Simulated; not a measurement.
# Zr: elastic constants, part 2 of 2

The task, for Zr: relax the cell, relax to small forces and stress and compute the elastic constants.

DFT r2SCAN, scalar-relativistic, plane waves, PAW. The steps go on from the part before.

## (5) Strained cells: the elastic tensor

Contents of input.yaml:

```yaml
crystal:
  lattice:
    - [5.0477715679, 0.0, 0.0]
    - [-2.5238857839, 4.3714984103, 0.0]
    - [0.0, 0.0, 3.1513125078]
  atoms:
    - { symbol: Zr, position: [0.6666666667, 0.3333333333, 0.5] }
    - { symbol: Zr, position: [0.3333333333, 0.6666666667, 0.5] }
    - { symbol: Zr, position: [0.0, 0.0, 0.0] }
basis:
  ecutwfc: 500
kpoints:
  mp_grid: { grid: [12, 12, 14] }
hamiltonian:
  xc: r2scan
scf:
  occupations: { method: fermi_dirac, width: 0.15 }
output:
  forces: true
  stress: true
  eigenvalues: true
elastic:
  mode: relaxed_ion
  amplitude: 0.005
  stencil: two_point
```

Launch:

```sh
dft run input.yaml --threads 2 --pin off --max-ram 5120MiB --backend cpu --events-out ev --progress --plain --runs-dir out
```

Output:

```text
Warning: RAYON_NUM_THREADS=2 ignored (pool sized by the plan → 2); use --threads N
band count auto-derived: 24 (N_el = 36.0; filled up to band 18; 22 by the electrons, moments and atoms)
Engine: dft, aarch64-unknown-linux-gnu
Pseudopotentials: kind: paw
Pseudopotential: Zr, paw, valence charge 12, recommended cutoff 500 eV (meta_gga), Zr.paw
Functional definition: r2SCAN
  parameter k0 = 0.174
  parameter k1 = 0.065
  parameter a1 = 4.9479
  exchange = r2scan_x(k0 = k0, k1 = k1, a1 = a1)
  correlation = r2scan_c
Crystal: 3 atoms, lattice volume = 69.538 Å³
Basis set: ecut = 500 eV, 1757 PW (Γ), exchange–correlation on 160×160×96 points (64 copies of the dense FFT grid, shifted against one another)
Bands: 24, of which v1, the nominal top of the filled ones, is band 18 counted from 1 (17 counted from 0)
Symmetry: 24 space group operations
Space group: P6/mmm (ITA 191), of the structure as read, at distance tolerance 4.1e-5 Å
k-points: 152 of 2016
Non-local potential: Zr, projectors of the file, l = 0: 3, l = 1: 2, l = 2: 2, l = 3: 2
PAW form: soft (Blöchl's): semilocal exchange-correlation on the pseudo side does not see the compensation charge
PAW frozen core: Zr, regenerated for the run's functional (the file was generated under x = pbe(κ = 0.804, μ = 0.2195149727645171), c = pbe(β = 0.06672455060314922))
PAW one-centre angular grid: Zr, 590 points (default); XC on 160 Gauss nodes
Initial density: superposition of atomic densities (neutral atoms: chi_scale 0, normalization atom), corrected by the library's trained network
Initial wavefunctions: pseudopotential atomic-orbital guess
Functional: x = r2scan, c = r2scan; τ floored in thin density (d = 2e-4 eV/Å³)
SCF iter   1: F=—  HF=-12585.127589 eV  |F-HF|=—  |Δ(HF+E_count)|=         —  Δρ=9.81e-3  dr2=1.26e-1  dr2_τ=1.84e-2  ethr=1.77e-3  ⟨swp⟩=4.6  Hψ=13173  notcnv=0
preconditioner: auto → none  [metal: Δε(μ)=0.016 eV  Ē_g=3.452 eV  σ=0.150 eV  W_gap=0.03  n_scr=8 (ndim 8)  ℏωp=15.4 eV  f_vac=0.000  D(μ)=2.59/eV (n_scr^D=26)  sad-step TF]
SCF iter   2: F=—  HF=-12585.203790 eV  |F-HF|=—  |Δ(HF+E_count)|=   7.62e-2  Δρ=5.24e-3  dr2=1.76e-2  dr2_τ=3.74e-3  ethr=3.49e-4  ⟨swp⟩=2.2  Hψ=7030  notcnv=0
SCF iter   3: F=—  HF=-12585.205036 eV  |F-HF|=—  |Δ(HF+E_count)|=   1.25e-3  Δρ=2.58e-3  dr2=9.40e-3  dr2_τ=7.95e-4  ethr=4.88e-5  ⟨swp⟩=2.1  Hψ=6392  notcnv=0
SCF iter   4: F=—  HF=-12585.204891 eV  |F-HF|=—  |Δ(HF+E_count)|=   1.45e-4  Δρ=6.61e-4  dr2=3.00e-4  dr2_τ=3.62e-5  ethr=2.61e-5  ⟨swp⟩=1.9  Hψ=4343  notcnv=0
SCF iter   5: F=—  HF=-12585.204988 eV  |F-HF|=—  |Δ(HF+E_count)|=   9.64e-5  Δρ=1.94e-4  dr2=2.70e-5  dr2_τ=1.19e-6  ethr=8.35e-7  ⟨swp⟩=2.6  Hψ=6028  notcnv=0
SCF iter   6: F=—  HF=-12585.204996 eV  |F-HF|=—  |Δ(HF+E_count)|=   8.59e-6  Δρ=6.30e-5  dr2=3.52e-6  dr2_τ=8.36e-8  ethr=7.50e-8  ⟨swp⟩=2.4  Hψ=5085  notcnv=0
SCF iter   7: F=—  HF=-12585.204997 eV  |F-HF|=—  |Δ(HF+E_count)|=   1.11e-6  Δρ=1.57e-5  dr2=1.80e-7  dr2_τ=9.60e-9  ethr=9.77e-9  ⟨swp⟩=2.1  Hψ=4466  notcnv=0
SCF iter   8: F=—  HF=-12585.204997 eV  |F-HF|=—  |Δ(HF+E_count)|=   5.75e-8  Δρ=3.84e-6  dr2=8.98e-9  dr2_τ=2.73e-10  ethr=5.00e-10  ⟨swp⟩=2.7  Hψ=6560  notcnv=0
SCF iter   9: F=—  HF=-12585.204997 eV  |F-HF|=—  |Δ(HF+E_count)|=   4.34e-9  Δρ=8.25e-7  dr2=7.76e-10  dr2_τ=2.76e-11  ethr=2.50e-11  ⟨swp⟩=2.5  Hψ=6064  notcnv=0
SCF iter  10: F=—  HF=-12585.204997 eV  |F-HF|=—  |Δ(HF+E_count)|=  7.46e-11  Δρ=6.08e-8  dr2=1.92e-12  dr2_τ=2.93e-13  ethr=2.16e-12  ⟨swp⟩=2.0  Hψ=4505  notcnv=0
SCF iter  11: F=-12585.204997 eV  HF=-12585.204997 eV  |F-HF|=5.46e-12  |Δ(HF+E_count)|=  5.46e-12  Δρ=1.35e-8  dr2=9.63e-14  dr2_τ=2.39e-14  ethr=1.00e-12  ⟨swp⟩=3.0  Hψ=16096  notcnv=0
SCF 1 converged in 11 iterations: F = -12585.204997 eV  dr2 = 9.63e-14
Initial density: handed on by an earlier stage of this run
Initial wavefunctions: those handed on with the density
iter 1 solved again at ethr=1.00e-12 eV; its pass at ethr=3.10e-3 eV (dr2=9.35e-14 eV) is discarded
SCF iter   1: F=—  HF=-12585.204997 eV  |F-HF|=—  |Δ(HF+E_count)|=         —  Δρ=1.35e-8  dr2=9.57e-14  dr2_τ=2.38e-14  ethr=1.00e-12  ⟨swp⟩=1.2  Hψ=16658  notcnv=0
preconditioner: auto → none  [metal: Δε(μ)=0.019 eV  Ē_g=3.428 eV  σ=0.150 eV  W_gap=0.03  n_scr=8 (ndim 8)  ℏωp=15.4 eV  f_vac=0.000  D(μ)=2.70/eV (n_scr^D=26)]
SCF iter   2: F=—  HF=-12585.204997 eV  |F-HF|=—  |Δ(HF+E_count)|=  5.46e-12  Δρ=8.86e-9  dr2=1.54e-13  dr2_τ=8.37e-15  ethr=1.00e-12  ⟨swp⟩=4.5  Hψ=13006  notcnv=0
SCF iter   3: F=—  HF=-12585.204997 eV  |F-HF|=—  |Δ(HF+E_count)|=  9.09e-12  Δρ=8.48e-9  dr2=1.15e-13  dr2_τ=7.20e-15  ethr=4.28e-16 (applied; sched 1.00e-12)  ⟨swp⟩=2.0  Hψ=4882  notcnv=0
SCF iter   4: F=-12585.204997 eV  HF=-12585.204997 eV  |F-HF|=5.46e-12  |Δ(HF+E_count)|=  1.82e-12  Δρ=3.63e-9  dr2=1.28e-14  dr2_τ=2.26e-16  ethr=1.00e-12  ⟨swp⟩=2.0  Hψ=10761  notcnv=0
SCF 2 converged in 4 iterations: F = -12585.204997 eV  dr2 = 1.28e-14
Crystal: 3 atoms, lattice volume = 69.190 Å³
Basis set: ecut = 500 eV, 1745 PW (Γ), exchange–correlation on 160×160×96 points (64 copies of the dense FFT grid, shifted against one another)
Symmetry: 8 space group operations
k-points: 344 of 2016
Initial wavefunctions: pseudopotential atomic-orbital guess (no wavefunctions were taken with the density)
iter 1 solved again at ethr=6.80e-5 eV; its pass at ethr=3.10e-3 eV (dr2=2.45e-2 eV) is discarded
SCF iter   1: F=—  HF=-12585.213267 eV  |F-HF|=—  |Δ(HF+E_count)|=         —  Δρ=6.61e-3  dr2=2.46e-2  dr2_τ=1.29e-3  ethr=6.80e-5  ⟨swp⟩=2.0  Hψ=41776  notcnv=0
preconditioner: auto → none  [metal: Δε(μ)=0.003 eV  Ē_g=3.464 eV  σ=0.150 eV  W_gap=0.00  n_scr=8 (ndim 8)  ℏωp=15.5 eV  f_vac=0.000  D(μ)=2.66/eV (n_scr^D=26)]
SCF iter   2: F=—  HF=-12585.204141 eV  |F-HF|=—  |Δ(HF+E_count)|=   9.13e-3  Δρ=1.74e-3  dr2=1.28e-3  dr2_τ=3.74e-4  ethr=6.80e-5  ⟨swp⟩=2.9  Hψ=15146  notcnv=0
SCF iter   3: F=—  HF=-12585.204312 eV  |F-HF|=—  |Δ(HF+E_count)|=   1.72e-4  Δρ=9.69e-4  dr2=1.96e-3  dr2_τ=9.00e-5  ethr=3.54e-6  ⟨swp⟩=3.0  Hψ=16879  notcnv=0
SCF iter   4: F=—  HF=-12585.204154 eV  |F-HF|=—  |Δ(HF+E_count)|=   1.58e-4  Δρ=5.81e-4  dr2=6.42e-4  dr2_τ=3.36e-5  ethr=3.54e-6  ⟨swp⟩=2.0  Hψ=10884  notcnv=0
SCF iter   5: F=—  HF=-12585.204092 eV  |F-HF|=—  |Δ(HF+E_count)|=   6.17e-5  Δρ=2.02e-4  dr2=6.35e-5  dr2_τ=1.19e-6  ethr=1.78e-6  ⟨swp⟩=1.4  Hψ=8483  notcnv=0
SCF iter   6: F=—  HF=-12585.204089 eV  |F-HF|=—  |Δ(HF+E_count)|=   3.24e-6  Δρ=5.56e-5  dr2=3.15e-6  dr2_τ=1.06e-7  ethr=1.76e-7  ⟨swp⟩=2.0  Hψ=9676  notcnv=0
SCF iter   7: F=—  HF=-12585.204089 eV  |F-HF|=—  |Δ(HF+E_count)|=   1.55e-7  Δρ=1.02e-5  dr2=5.16e-8  dr2_τ=5.40e-9  ethr=8.75e-9  ⟨swp⟩=2.2  Hψ=11293  notcnv=0
SCF iter   8: F=—  HF=-12585.204089 eV  |F-HF|=—  |Δ(HF+E_count)|=   2.83e-8  Δρ=1.88e-6  dr2=1.12e-9  dr2_τ=1.79e-10  ethr=1.43e-10  ⟨swp⟩=2.6  Hψ=15496  notcnv=0
SCF iter   9: F=—  HF=-12585.204089 eV  |F-HF|=—  |Δ(HF+E_count)|=  9.75e-10  Δρ=2.82e-7  dr2=3.55e-11  dr2_τ=3.73e-12  ethr=3.10e-12  ⟨swp⟩=2.9  Hψ=16546  notcnv=0
SCF iter  10: F=—  HF=-12585.204089 eV  |F-HF|=—  |Δ(HF+E_count)|=  2.55e-11  Δρ=5.68e-8  dr2=1.82e-12  dr2_τ=1.52e-13  ethr=9.85e-14 (applied; sched 1.00e-12)  ⟨swp⟩=2.4  Hψ=15609  notcnv=0
SCF iter  11: F=-12585.204089 eV  HF=-12585.204089 eV  |F-HF|=5.46e-12  |Δ(HF+E_count)|=  3.64e-12  Δρ=8.06e-9  dr2=4.72e-14  dr2_τ=5.21e-15  ethr=1.00e-12  ⟨swp⟩=2.8  Hψ=30278  notcnv=0
SCF 3 converged in 11 iterations: F = -12585.204089 eV  dr2 = 4.72e-14
relax step   1: F+E_penalty+E_count = -12585.20408940 eV  Δ(F+E_penalty+E_count) = +0.000e0 eV  max|allowed force component| = 2.665e-3 eV/Å  Δτ_max = 0.0000 Å  (11 SCF iters, accepted)
[... from here on, the SCF cycles and remarks between the steps are left out ...]
relax step   2: F+E_penalty+E_count = -12585.20409052 eV  Δ(F+E_penalty+E_count) = -1.115e-6 eV  max|allowed force component| = 2.617e-4 eV/Å  Δτ_max = 0.0005 Å  (8 SCF iters, accepted)
relax step   3: F+E_penalty+E_count = -12585.20409053 eV  Δ(F+E_penalty+E_count) = -1.088e-8 eV  max|allowed force component| = 1.698e-7 eV/Å  Δτ_max = 0.0000 Å  (7 SCF iters, accepted)
relax step   1: F+E_penalty+E_count = -12585.20409108 eV  Δ(F+E_penalty+E_count) = +0.000e0 eV  max|allowed force component| = 2.760e-3 eV/Å  Δτ_max = 0.0000 Å  (11 SCF iters, accepted)
relax step   2: F+E_penalty+E_count = -12585.20409230 eV  Δ(F+E_penalty+E_count) = -1.214e-6 eV  max|allowed force component| = 9.181e-6 eV/Å  Δτ_max = 0.0004 Å  (8 SCF iters, accepted)
relax step   1: F+E_penalty+E_count = -12585.20478639 eV  Δ(F+E_penalty+E_count) = +0.000e0 eV  max|allowed force component| = 1.540e-4 eV/Å  Δτ_max = 0.0000 Å  (11 SCF iters, accepted)
relax step   2: F+E_penalty+E_count = -12585.20478640 eV  Δ(F+E_penalty+E_count) = -3.738e-9 eV  max|allowed force component| = 1.546e-5 eV/Å  Δτ_max = 0.0000 Å  (7 SCF iters, accepted)
relax step   1: F+E_penalty+E_count = -12585.20478639 eV  Δ(F+E_penalty+E_count) = +0.000e0 eV  max|allowed force component| = 1.540e-4 eV/Å  Δτ_max = 0.0000 Å  (11 SCF iters, accepted)
relax step   2: F+E_penalty+E_count = -12585.20478640 eV  Δ(F+E_penalty+E_count) = -3.733e-9 eV  max|allowed force component| = 1.546e-5 eV/Å  Δτ_max = 0.0000 Å  (7 SCF iters, accepted)
iter 1 solved again at ethr=1.00e-12 eV; its pass at ethr=3.10e-3 eV (dr2=1.42e-14 eV) is discarded
SCF iter   1: F=—  HF=-12585.204786 eV  |F-HF|=—  |Δ(HF+E_count)|=         —  Δρ=6.61e-9  dr2=1.21e-14  dr2_τ=2.73e-15  ethr=1.00e-12  ⟨swp⟩=1.1  Hψ=62391  notcnv=0
SCF iter   2: F=-12585.204786 eV  HF=-12585.204786 eV  |F-HF|=3.64e-12  |Δ(HF+E_count)|=  3.64e-12  Δρ=3.45e-9  dr2=2.98e-15  dr2_τ=5.95e-16  ethr=1.00e-12  ⟨swp⟩=4.4  Hψ=47071  notcnv=0
SCF 17 converged in 2 iterations: F = -12585.204786 eV  dr2 = 2.98e-15
SCF converged after 4 iterations
Free energy (F): -12585.204997 eV
Harris-Foulkes:  -12585.204997 eV  (|F-HF|=5.46e-12)
Internal energy: -12584.997238 eV  (E = F + TS)
E sigma→0 (E₀):  -12585.101118 eV
Entropy (-TS):   -0.207759 eV (-69.253 meV/atom)
Fermi energy:    13.971964 eV
--- Per-component energies (eV) ---
  E_band       = -318.152751
  E_kinetic    = 995.674635
  E_local      = -1877.045718  (includes V_loc(G=0)·N_el)
  E_nonlocal   = 240.234375
  E_hartree    = 580.154193
  E_xc         = -465.655993
  E_vxc        = -631.212345  (∫ρ·V_xc dr)
  E_paw        = -8913.246885  (= ΣΔE_a)
  E_vpaw       = -243.366462  (= ΣTr[D̂ρ^β])
  E_aug_tail   = 0.000028  (compensation charges beyond the density's cutoff)
  E_vtau       = 37.254350  (kinetic-family band-sum trace: ∫τ·v_τ [+ j·A + Jᵃ·Aᵃ] dr)
  E_ewald      = -3144.617648
  E_core_change = -0.494225  (= ΣΔE_core)
  E_smearing   = -0.207759  (= −TS)
  E_closure    = 0.000000  (closes the sum)
  Σ components = -12585.204997   (vs F -12585.204997, Δ=0.00e0)
--- Forces (eV/Å), atoms counted from 1 ---
  atom   1  Zr     0.00000000    -0.00000000     0.00000000
  atom   2  Zr    -0.00000000     0.00000000     0.00000000
  atom   3  Zr     0.00000000     0.00000000     0.00000000
  max |Σ_I F_I| component: 9.25e-18 eV/Å
--- Stress (GPa, compression-positive) ---
       -0.003141       0.000000       0.000000
        0.000000      -0.003141       0.000000
        0.000000       0.000000      -0.008664
  P = ⅓ Tr σ = -0.0050 GPa (-0.050 kbar)
--- Band table (eV; the first three rows and the last of 152) ---
  k-point 0: bands = ["-36.5662", "-36.3378", "-36.1453", "-14.0653", "-14.0653", "-14.0032", "-14.0032", "-13.5753", "-13.3107", "-13.2062", "-13.1764", "-13.1764", "8.1300", "11.5531", "13.3710", "13.3710", "13.4506", "13.4506", "13.8783", "14.9986", "15.7983", "15.7983", "16.4166", "16.4166"]
  k-point 1: bands = ["-36.5622", "-36.3359", "-36.1424", "-14.0610", "-14.0610", "-13.9953", "-13.9953", "-13.6043", "-13.3470", "-13.2358", "-13.1782", "-13.1782", "8.2483", "11.6765", "13.2937", "13.2937", "13.3177", "13.3177", "14.0672", "15.1270", "15.7261", "15.7261", "16.3676", "16.3676"]
  k-point 2: bands = ["-36.5508", "-36.3304", "-36.1344", "-14.0489", "-14.0489", "-13.9728", "-13.9728", "-13.6844", "-13.4479", "-13.3179", "-13.1834", "-13.1834", "8.5899", "12.0139", "12.9698", "12.9698", "13.0823", "13.0823", "14.6234", "15.5123", "15.6510", "15.6510", "16.2222", "16.2222"]
  k-point 151: bands = ["-36.4808", "-36.1948", "-36.1948", "-14.3612", "-14.0661", "-14.0661", "-13.8168", "-13.6711", "-13.6711", "-13.6076", "-13.6076", "-13.1079", "10.8669", "12.3404", "12.3404", "12.8122", "12.8225", "12.8225", "14.6173", "14.6173", "15.0351", "15.0351", "16.8665", "17.2884"]
--- Elastic constants: 3 strain directions × 2 members + reference (group order 24) ---
  dense FFT box of the reference and of every strained cell: 40×40×24
  strains applied: 11, 33, 23; error gains: componentwise 1.00 (the most a stress slope's error grows in a printed constant), spectral 1.41 (1 for all six strains in a standard setting)
  C = ∂σ_k/∂η_j (tension-positive GPa; Voigt order 11 22 33 23 13 12):
       166.522     72.181     46.809      0.000      0.000     -0.000
        72.181    166.522     46.809      0.000      0.000     -0.000
        46.792     46.792    204.260      0.000      0.000      0.000
         0.000      0.000      0.000     38.554      0.000      0.000
         0.000      0.000      0.000      0.000     38.554      0.000
         0.000      0.000      0.000      0.000      0.000     47.171
  reference stress σ⁰ (GPa):      0.003      0.003      0.009     -0.000     -0.000     -0.000
  C* (energy form; C + prestress term) asymmetry max|C*_kj − C*_jk| = 1.125e-2 GPa — a small one proves nothing (zero by symmetry where the batch's group is 432, −43m or m−3m); a large one is finite-difference/SCF noise where every solve meets its electron count
  moduli (Voigt/Reuss/Hill, GPa): K = 96.54/96.47/96.50   G = 49.62/46.59/48.10   E = 123.75   ν = 0.286
  mechanically stable: yes (min eigenvalue of sym C = 38.55 GPa)
  the stresses are not corrected for the forces that the relaxations left standing (`elastic.f_tol`)
  strain η (Voigt 11):  stress-route row diagonal C_11 = 166.52 GPa, energy-path curvature d²(F+E_count+ΔE)/dδ²/Ω₀ = 166.52 GPa
         δ    σ_11 (GPa)             F (eV)   n_scf  n_hpsi   n_pw
    -5.000e-3      -0.8401      -12585.2040905       2   73280   1774   relax 3 steps, max|allowed force component| 1.70e-7 eV/Å
     5.000e-3       0.8251      -12585.2040923       2   73232   1790   relax 2 steps, max|allowed force component| 9.18e-6 eV/Å
  strain η (Voigt 33):  stress-route row diagonal C_33 = 204.26 GPa, energy-path curvature d²(F+E_count+ΔE)/dδ²/Ω₀ = 204.27 GPa
         δ    σ_33 (GPa)             F (eV)   n_scf  n_hpsi   n_pw
    -5.000e-3      -1.0256      -12585.2038922      10   76039   1776   relax 0 steps, max|allowed force component| 4.63e-17 eV/Å
     5.000e-3       1.0170      -12585.2038785       8   65684   1794   relax 0 steps, max|allowed force component| 7.40e-17 eV/Å
  strain η (Voigt 23):  stress-route row diagonal C_44 = 38.55 GPa, energy-path curvature d²(F+E_count+ΔE)/dδ²/Ω₀ = 38.55 GPa
         δ    σ_23 (GPa)             F (eV)   n_scf  n_hpsi   n_pw
    -5.000e-3      -0.1928      -12585.2047864       2  118292   1779   relax 2 steps, max|allowed force component| 1.55e-5 eV/Å
     5.000e-3       0.1928      -12585.2047864       2  118030   1779   relax 2 steps, max|allowed force component| 1.55e-5 eV/Å
```

Wall time 9.3 min (2 threads of Arm Neoverse V1, shared host); peak memory 1.3 GiB.

Derived from the tensor and the density, 6.535 g/cm³, with v_l = √((B+4G/3)/ρ), v_t = √(G/ρ), v_m = [(2/v_t³+1/v_l³)/3]^(−1/3) and Θ = (ħ/k_B)·v_m·(6π²n/V)^(1/3):

| quantity | value |
| --- | --- |
| bulk modulus B | 96.5 GPa |
| shear modulus G | 48.1 GPa |
| B/G | 2.01 |
| universal anisotropy index | 0.33 |
| sound speeds v_l, v_t | 4958, 2713 m/s |
| Debye temperature Θ | 316 K |

Young's modulus by Cartesian direction:

```
direction  E (GPa)
(1, 0, 0)      132
(0, 1, 0)      132
(0, 0, 1)      186
(1, 1, 0)      132
(1, 0, 1)      109
(0, 1, 1)      109
(1, 1, 1)      108
```

## (6) What came out

What follows sums up all 2 parts. Changes of volume or cell count from the first structure of part 1.

```
                    quantity                                                                       value
                relaxed cell  a = 5.048 Å, b = 5.048 Å, c = 3.151 Å, α = 90.00°, β = 90.00°, γ = 120.00°
        space group (0.01 Å)                                                            P6/mmm (No. 191)
                      volume                                                               23.18 Å³/atom
 C11, C12, C44 (relaxed-ion)                                                             167, 72, 39 GPa
 C33, C13, C66 (relaxed-ion)                                                             204, 47, 47 GPa
B, G, E (Hill) (relaxed-ion)                                                             97, 48, 124 GPa
 Poisson ratio (relaxed-ion)                                                                        0.29
           Debye temperature                                                                       316 K
```

**Reading.** Relaxation raised the volume by 1.2 %. It is stable against strain: the least eigenvalue of C is 39 GPa. By Pugh's rule of thumb B/G = 2.01 (over 1.75) points to a ductile solid; Young's modulus ranges from about 107 to 186 GPa with direction.
